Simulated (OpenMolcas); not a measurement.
# Re⁶⁺ among point charges: CASSCF and CASPT2 levels and susceptibility

Aim: the splitting of the states of Re⁶⁺ in the field of 5 point charges, its lowest levels with spin-orbit coupling and its magnetic susceptibility.

The numbers are computed with OpenMolcas 26.06 (state-averaged CASSCF and CASPT2, spin-orbit coupling by RASSI with atomic mean-field integrals), except any that are marked as measured or tabulated.

**1. The atom as given**

| Item | Value |
| --- | --- |
| Species | Re⁶⁺ (rhenium, Z = 75, 69 electrons) |
| Basis | ANO-RCC-VDZP [7s6p4d2f1g], 68 functions |
| Scalar Hamiltonian | DKH2, point nucleus |
| Inactive shells | 1s 2s 2p 3s 3p 3d 4s 4p 4d 4f 5s 5p |
| Active space | 1 electron in 5 orbitals (5d) |
| Some configurations of this space | 5d |
| Orbitals | optimised for each spin and parity, averaged over all roots |

The outer shells:

5d
```
5d [↑ ][  ][  ][  ][  ]
```

The ion sits among 5 point charges of -0.75 e arranged as a square pyramid (C4v), 1.95 Å from the ion, with the axial distance 1.833 Å.

The work runs as a chain of OpenMolcas steps in one folder; each step below is one input file. Labels, J, g values, rates, χT and fits are worked out afterwards by a script from the matrices that RASSI stores.

**2. GATEWAY and SEWARD: basis and integrals**

The input, a.inp:

```
&GATEWAY
Coord
1

Re 0.0 0.0 0.0
Basis=ANO-RCC-VDZP
Group=NoSym
NoMove
AngMom=0.0 0.0 0.0
AMFI
XField
5 Angstrom 0
1.950000 0.000000 0.000000 -0.750000
0.000000 1.950000 0.000000 -0.750000
-1.950000 0.000000 0.000000 -0.750000
0.000000 -1.950000 0.000000 -0.750000
0.000000 0.000000 1.833000 -0.750000
&SEWARD
```

Launch:

```bash
> OMP_NUM_THREADS=1 MOLCAS_MEM=1689 MOLCAS_PROJECT=a pymolcas a.inp > a.log
```

The program printed:

```text
Basis set label: RE.ANO-RCC...7S6P4D2F1G.

      Electronic valence basis set:
      ------------------
      Associated Effective Charge  75.000000 au
      Associated Actual Charge     75.000000 au
      Nuclear Model: Point charge

      Shell  nPrim  nBasis  Cartesian Spherical Contaminant
         s      24       7        X
         p      21       6        X
         d      15       4                 X
         f      11       2                 X
         g       4       1                 X
                  Relativistic Douglas-Kroll-Hess integrals:
                    - DKH order of Hamiltonian: 2
                    - DKH order of Properties : 0
                  Atomic mean-field integrals
```

**3. CASSCF: doublets, 5 roots**

The input, a.inp:

```
&RASSCF
FileOrb=start.orb
Symmetry=1
Spin=2
nActEl=1 0 0
Inactive=34
Ras2=5
CIRoot=5 5 1
SDav=5
CIMx=300
Iter=120 100
PrWF=0.3
OrbListing=Nothing
MaxOrb=0
>>> COPY $Project.JobIph JOB001
```

Launch:

```bash
> OMP_NUM_THREADS=1 MOLCAS_MEM=1689 MOLCAS_PROJECT=a pymolcas a.inp > a.log
```

start.orb holds the contracted functions of the basis, ordered by shell, or the orbitals of the step before.

The program printed:

```text
Wave function specifications:
      -----------------------------

      Number of closed shell electrons          68
      Number of electrons in active shells       1
      Max number of holes in RAS1 space          0
      Max nr of electrons in RAS3 space          0
      Number of inactive orbitals               34
      Number of active orbitals                  5
      Number of secondary orbitals              29
      Spin quantum number                      0.5
      State symmetry                             1
Orbital specifications:
      -----------------------

      Symmetry species                           1
                                                 a
      Frozen orbitals                            0
      Inactive orbitals                         34
      Active orbitals                            5
      RAS1 orbitals                              0
      RAS2 orbitals                              5
      RAS3 orbitals                              0
      Secondary orbitals                        29
      Deleted orbitals                           0
      Number of basis functions                 68
      Number of CSFs                             5
      Number of root(s) required                 5
      Iter CI   SX   CI       RASSCF       Energy    max ROT     max BLB   max BLB  Level Ln srch  Step   QN
          iter iter root      energy       change     param      element    value   shift minimum  type update
 Nr of preliminary CI iterations:   1
      Total energies have been shifted. Add               -16000.00 au
        1   1    9    0  -674.85614608    0.00E+00   3.10E-01*  33  43 1  4.40E-01*  0.00   0.00    SX    NO
        2   1    7    0  -675.10889950   -2.53E-01* -2.46E-02   25  54 1 -2.54E-01*  0.00   0.00    SX    NO
        3   1    7    0  -675.12639137   -1.75E-02*  2.56E-02   27  56 1  1.81E-01*  0.00   0.00    SX    NO
        4   1    7    0  -675.13500675   -8.62E-03*  2.07E-02   25  54 1 -1.29E-01*  0.00   0.00    SX    NO
        5   1    7    0  -675.13926177   -4.26E-03*  8.40E-03   26  55 1  9.74E-02*  0.00   0.57    LS   YES
        6   1    6    0  -675.14451761   -5.26E-03*  7.08E-04   27  56 1  4.70E-03*  0.00   1.05    QN   YES
        7   1    6    0  -675.14453025   -1.26E-05*  1.55E-04   27  64 1  5.73E-04*  0.00   0.97    QN   YES
        8   1    5    0  -675.14453035   -1.03E-07*  3.25E-05   27  64 1 -2.35E-04*  0.00   0.72    QN   YES
        9   1    4    0  -675.14453037   -2.09E-08* -3.84E-06   34  37 1  4.32E-06   0.00   1.00    QN   YES
       10   1    3    0  -675.14453037   -7.28E-12  -9.89E-07   34  37 1  1.08E-06   0.00   0.69    QN   YES
      Convergence after 10 iterations
       11   1    3    0  -675.14453037   -2.18E-11  -9.89E-07   27  56 1 -9.64E-08   0.00   0.69    QN   YES
      Natural orbitals and occupation numbers for root  1
      sym 1:   0.000000   1.000000  -0.000000   0.000000   0.000000
      Natural orbitals and occupation numbers for root  2
      sym 1:   0.000000   0.000000  -0.000000   1.000000   0.000000
      Natural orbitals and occupation numbers for root  3
      sym 1:   1.000000   0.000000   0.000000   0.000000   0.000000
::    RASSCF root number  1 Total energy: -16675.15449751
::    RASSCF root number  2 Total energy: -16675.15449751
::    RASSCF root number  3 Total energy: -16675.14512076
::    RASSCF root number  4 Total energy: -16675.14350371
::    RASSCF root number  5 Total energy: -16675.12503237
```

**4. RASSI: spin-orbit coupling between the states**

The input, a.inp:

```
&RASSI
NrOfJobIphs=1 5
1 2 3 4 5
IphNames
JOB001
EJob
SpinOrbit
DIPRint=1.0
SOCoupling=1000.0
Subsets=2
Property=9
'ANGMOM' 1 'ANGMOM' 2 'ANGMOM' 3 'MLTPL  1' 1 'MLTPL  1' 2 'MLTPL  1' 3
'AMFI' 1 'AMFI' 2 'AMFI' 3
SOProperty=3
'ANGMOM' 1 'ANGMOM' 2 'ANGMOM' 3
```

The program printed:

```text
SPIN-FREE ENERGIES:
  (Shifted by EMIN (a.u.) =     -16675.1544975113)

 SF State       Relative EMIN(au)   Rel lowest level(eV)    D:o, cm**(-1)      L_eff

     1             0.0000000000        0.0000000000              0.0000         2.0
     2             0.0000000000        0.0000000000              0.0000         2.0
     3             0.0093767487        0.2551543317           2057.9585         2.0
     4             0.0109937989        0.2991565072           2412.8600         2.0
     5             0.0294651424        0.8017873718           6466.8513         2.0
     Dipole printing threshold changed to   1.00000000E+00

++ Dipole transition strengths (spin-free states):
   -----------------------------------------------
     for osc. strength at least  1.00000000E+00

  ( Max oscillator strength is only    6.1950424530815207E-007 )
--
Eigenvalues of complex Hamiltonian:
   -----------------------------------
  (Shifted by EMIN (a.u.) =     -16675.1544975113)

 SO State       Relative EMIN(au)   Rel lowest level(eV)    D:o, cm**(-1)     J-value

     1            -0.0301936066        0.0000000000              0.0000         1.4
     2            -0.0301936066        0.0000000000              0.0000         1.4
     3            -0.0198402083        0.2817303197           2272.3083         0.9
     4            -0.0198402083        0.2817303197           2272.3083         0.9
     5             0.0259954336        1.5289816744          12332.0689         2.0
     6             0.0259954336        1.5289816744          12332.0689         2.0
     7             0.0284298214        1.5952247424          12866.3552         2.5
     8             0.0284298214        1.5952247424          12866.3552         2.5
     9             0.0454442500        2.0582109298          16600.5907         1.2
    10             0.0454442500        2.0582109298          16600.5907         1.2
Weights of the five most important spin-orbit-free states for each spin-orbit state.

 SO State  Total energy (au)           Spin-free states, spin, and weights
 -------------------------------------------------------------------------------------------------------
    1        -0.030194       1 0.5  0.3375    2 0.5  0.3375    3 0.5  0.3250    4 0.5  0.0000    5 0.5  0.0000
    2        -0.030194       1 0.5  0.3375    2 0.5  0.3375    3 0.5  0.3250    4 0.5  0.0000    5 0.5  0.0000
    3        -0.019840       4 0.5  0.4258    5 0.5  0.2367    2 0.5  0.1687    1 0.5  0.1687    3 0.5  0.0000
    4        -0.019840       4 0.5  0.4258    5 0.5  0.2367    2 0.5  0.1687    1 0.5  0.1687    3 0.5  0.0000
    5         0.025995       4 0.5  0.3421    1 0.5  0.3155    2 0.5  0.3155    5 0.5  0.0269    3 0.5  0.0000
    6         0.025995       4 0.5  0.3421    1 0.5  0.3155    2 0.5  0.3155    5 0.5  0.0269    3 0.5  0.0000
    7         0.028430       3 0.5  0.6750    2 0.5  0.1625    1 0.5  0.1625    4 0.5  0.0000    5 0.5  0.0000
    8         0.028430       3 0.5  0.6750    2 0.5  0.1625    1 0.5  0.1625    4 0.5  0.0000    5 0.5  0.0000
    9         0.045444       5 0.5  0.7363    4 0.5  0.2321    1 0.5  0.0158    2 0.5  0.0158    3 0.5  0.0000
   10         0.045444       5 0.5  0.7363    4 0.5  0.2321    1 0.5  0.0158    2 0.5  0.0158    3 0.5  0.0000
 -------------------------------------------------------------------------------------------------------
```

Time for these steps: 2.7 s (1 thread of Arm Neoverse V1, shared host).

Spin-free states:

| state | degeneracy | E (cm-1) | free-ion L (%) |
| --- | --- | --- | --- |
| doublet | 2 | 0 | D (100) |
| doublet | 1 | 2058 | D (100) |
| doublet | 1 | 2413 | D (100) |
| doublet | 1 | 6467 | D (100) |

With spin-orbit coupling:

```csv
E (cm-1),Degeneracy,2S+1,g
0.0,2,2,0.65 1.64 1.64
2272,2,2,0.11 0.11 2.56
12332,2,2,1.58 1.58 2.55
12866,2,2,1.35 3.64 3.64
16601,2,2,1.68 1.68 5.12
```

Principal g values are given for doublets only; a zero marks a field direction without first-order Zeeman splitting.

Powder χT (cm³ K/mol): 0.18 at 2 K, 0.18 at 5 K, 0.18 at 10 K, 0.18 at 20 K, 0.18 at 50 K, 0.19 at 100 K, 0.19 at 150 K, 0.19 at 200 K, 0.20 at 250 K, 0.20 at 300 K.

Orbitals of the lowest block (energies include the constant potential of the surroundings):

| shell | space | energy (hartree) | mean occupation | ⟨r²⟩ (bohr²) |
| --- | --- | --- | --- | --- |
| 1s | inactive | -2644.7536 | 2.000 | 0.000416 |
| 2s | inactive | -465.6654 | 2.000 | 0.00679 |
| 2p | inactive | -408.3135 | 6.000 | 0.00563 |
| 3s | inactive | -111.5636 | 2.000 | 0.0443 |
| 3p | inactive | -94.2374 | 6.000 | 0.0450 |
| 3d | inactive | -73.7325 | 10.000 | 0.0377 |
| 4s | inactive | -25.9742 | 2.000 | 0.220 |
| 4p | inactive | -20.1575 | 6.000 | 0.248 |
| 4d | inactive | -12.5445 | 10.000 | 0.290 |
| 4f | inactive | -4.0723 | 14.000 | 0.397 |
| 5s | inactive | -5.4749 | 2.000 | 1.20 |
| 5p | inactive | -3.8096 | 6.000 | 1.53 |
| 5d | RAS2 |  | 1.000 | 2.54 |

**5. CASPT2: IPEA 0.25, imaginary shift 0.1 (closed shells correlated: 4f 5s 5p)**

The input, a.inp:

```
>>> COPY JOB001 $Project.JobIph
&CASPT2
Multistate=5 1 2 3 4 5
NoMult
Frozen=23
IPEA=0.25
Imaginary=0.1
MaxIter=60
WThr=0.0 0.3 0.05
PrWF=0.5
NoMix
```

The program printed:

```text
Orbital specifications:
      -----------------------

      Symmetry species                           1
                                                 a
      Frozen orbitals                           23
      Inactive orbitals                         11
      Active orbitals                            5
      Secondary orbitals                        29
      Deleted orbitals                           0
      Number of basis functions                 68
Type of calculation                        SS-CASPT2
      Fock operator                              state-specific
      IPEA shift                                 0.25
      Real shift                                 0.00
      Imaginary shift                            0.10
      The input orbitals will be transformed to quasi-canonical
Reference energy:      -16675.1544975113
      E2 (Non-variational):      -0.6809326509
      Shift correction:          -0.0000791339
      E2 (Variational):          -0.6810117848
      Total energy:          -16675.8355092961
      Residual norm:              0.0000000663
      Reference weight:           0.93992
      Contributions to the CASPT2 correlation energy
      Active & Virtual Only:          0.0000000000
      One Inactive Excited:          -0.0459841315
      Two Inactive Excited:          -0.6349485194
Reference energy:      -16675.1544975113
      E2 (Non-variational):      -0.6809297373
      Shift correction:          -0.0000791301
      E2 (Variational):          -0.6810088674
      Total energy:          -16675.8355063787
      Residual norm:              0.0000000663
      Reference weight:           0.93992
      Contributions to the CASPT2 correlation energy
      Active & Virtual Only:          0.0000000000
      One Inactive Excited:          -0.0459841478
      Two Inactive Excited:          -0.6349455895
::    CASPT2 Root  1     Total energy: -16675.83550930
::    CASPT2 Root  2     Total energy: -16675.83550638
::    CASPT2 Root  3     Total energy: -16675.82588974
::    CASPT2 Root  4     Total energy: -16675.82423461
::    CASPT2 Root  5     Total energy: -16675.80586215
```

This run took 1.9 s in all on 1 thread of Arm Neoverse V1, shared host.

SS-CASPT2: lowest energy less the reference's lowest, -0.6810 hartree; reference weights 0.940.

Spin-free states:

| state | degeneracy | E (cm-1) | free-ion L (%) |
| --- | --- | --- | --- |
| doublet | 2 | 0 | D (100) |
| doublet | 1 | 2111 | D (100) |
| doublet | 1 | 2474 | D (100) |
| doublet | 1 | 6506 | D (100) |

With spin-orbit coupling:

| E (cm-1) | Degeneracy | 2S+1 | g |
| --- | --- | --- | --- |
| 0 | 2 | 2 | 0.65 1.64 1.64 |
| 2290 | 2 | 2 | 0.10 0.10 2.57 |
| 12340 | 2 | 2 | 1.57 1.57 2.56 |
| 12880 | 2 | 2 | 1.35 3.64 3.64 |
| 16630 | 2 | 2 | 1.67 1.67 5.13 |

Powder χT (cm³ K/mol): 0.18 at 2 K, 0.18 at 5 K, 0.18 at 10 K, 0.18 at 20 K, 0.18 at 50 K, 0.19 at 100 K, 0.19 at 150 K, 0.19 at 200 K, 0.20 at 250 K, 0.20 at 300 K.

**6. The methods side by side**

A. CASSCF
B. SS-CASPT2, IPEA 0.25, imaginary shift 0.1 (closed shells correlated: 4f 5s 5p)

| method | ground state | first state of that spin (cm-1) | first gap with spin-orbit (cm-1) | χT at 300 K |
| --- | --- | --- | --- | --- |
| A | doublet | doublet 2058 | 2272.3 | 0.20 |
| B | doublet | doublet 2111 | 2290.6 | 0.20 |

**7. Outcome**

```
                                            quantity                                                                           value
                                              method  SS-CASPT2, IPEA 0.25, imaginary shift 0.1 (closed shells correlated: 4f 5s 5p)
                              spin-free ground state                                             doublet, 2-fold in its orbital part
first state of the same spin within the active space                                                            doublet at 2110 cm⁻¹
                                        lowest level                                                    2-fold, g = 0.65, 1.64, 1.64
                                          next level                                                                     2290.6 cm⁻¹
                                         χT at 300 K                                                                  0.20 cm³ K/mol
                           effective moment at 300 K                                                                         1.27 μB
```

Cost by method:

| method | time of its own steps | time with the reference |
| --- | --- | --- |
| A. CASSCF | 2.7 s | 2.7 s |
| B. SS-CASPT2, IPEA 0.25, imaginary shift 0.1, +4f 5s 5p | 1.9 s | 4.6 s |

Times are of one thread on a shared host.

The spin-free ground state (doublet) comes to 100 % from free-ion D terms and keeps the highest spin of the shell. χT at 300 K is 0.20, against 0.38 cm³ K/mol for the spin alone, so orbital moment lowers it. The field of point charges can differ much from that of real complexes. This is an electrostatic model: the charges have no orbitals.
